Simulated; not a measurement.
# H6PbCBr3N: the cost of one run

Computed with an electronic-structure code (DFT PBEsol, scalar-relativistic, plane waves, PAW, unless a step's input says otherwise).

## Step 1: The system as given

Symmetry: Pm, No. 6, monoclinic system. The conventional cell has a = 5.897 Å, b = 5.864 Å, c = 6.025 Å, α = 90.00°, β = 91.28°, γ = 90.00°. H (site symmetry 1) has 1 N at 1.05 Å in its first shell of neighbours. H (site symmetry m) has 1 N at 1.04 Å in its first shell of neighbours. H (site symmetry 1) is surrounded by 1 C at 1.10 Å. H (site symmetry m) is surrounded by 1 C at 1.10 Å. Pb (site symmetry m) is surrounded by 6 Br at 2.92 to 3.06 Å. C (site symmetry m) is surrounded by 3 H at 1.10 Å and 1 N at 1.48 Å. Br (site symmetry m) has 4 H at 2.41 to 3.05 Å and 2 Pb at 2.98 to 3.06 Å in its first shell of neighbours. Br (site symmetry m) is surrounded by 1 H at 2.50 Å and 2 Pb at 2.96 Å. Only part of the 10 independent sites is listed.

Coordinates:

```xyz
12
Lattice="5.8964 0.0000 0.0699 0.0000 5.8642 0.0000 0.0634 0.0000 6.0245" Properties=species:S:1:pos:R:3 pbc="T T T"
H     1.4185    5.0180    6.0633
H     0.8242    0.0000    1.3739
H     4.8211    4.9621    0.1722
H     5.4865    0.0000    4.7620
H     4.8211    0.9021    0.1722
H     1.4185    0.8462    6.0633
Pb    2.7854    2.9321    2.9682
C     5.4114    0.0000    5.8574
Br    2.6160    2.9321    5.9459
Br    2.5081    0.0000    3.2224
Br    5.6844    2.9321    2.6486
N     0.8158    0.0000    0.3330
```

It goes back to an entry of the Materials Project, which need not be the stable form.

It is the result of an earlier relaxation at this level (volume 17.36 Å³/atom; gap on the mesh: 1.88 eV).

## Step 2: Volume × 0.97

The input, input.yaml:

```yaml
crystal:
  lattice:
    - [5.8368302008, 0.0, 0.0691510075]
    - [0.0, 5.80494665, 0.0]
    - [0.0627550619, 0.0, 5.9636345264]
  atoms:
    - { symbol: H, position: [0.2297796231, 0.8557078889, 1.0037802784] }
    - { symbol: H, position: [0.1373534953, 0.0, 0.2264539353] }
    - { symbol: H, position: [0.8174318474, 0.8461625623, 0.0191054495] }
    - { symbol: H, position: [0.9221019303, 0.0, 0.7797550206] }
    - { symbol: H, position: [0.8174318474, 0.1538374377, 0.0191054495] }
    - { symbol: H, position: [0.2297796231, 0.1442921111, 1.0037802784] }
    - { symbol: Pb, position: [0.4671593395, 0.5, 0.4872704939] }
    - { symbol: C, position: [0.9074068639, 0.0, 0.9617424999] }
    - { symbol: Br, position: [0.4331109658, 0.5, 0.981938902] }
    - { symbol: Br, position: [0.4196566776, 0.0, 0.5300239466] }
    - { symbol: Br, position: [0.9594355667, 0.5, 0.4285099911] }
    - { symbol: "N", position: [0.1377862198, 0.0, 0.0536737547] }
basis:
  ecutwfc: 420
kpoints:
  mp_grid: { grid: [6, 6, 6] }
hamiltonian:
  xc: pbesol
scf:
  occupations: { method: gaussian, width: 0.02 }
output:
  forces: true
  stress: true
  eigenvalues: true
relax:
  adjacent_minimum: "off"
  f_tol: 0.01
  max_steps: 30
  cell: { stress_tol: 0.1, fix: [volume] }
```

Started as:

```sh
$ dft run input.yaml --threads 8 --pin off --max-ram 22528MiB --backend cpu --events-out ev --progress --plain --runs-dir out
```

**Question.** How long does this run take on 8 threads of Intel Xeon at 2.50GHz (Skylake/Cascade Lake), shared host, and how much memory does it need?

About 2.3 min, with a peak of 1 GiB.
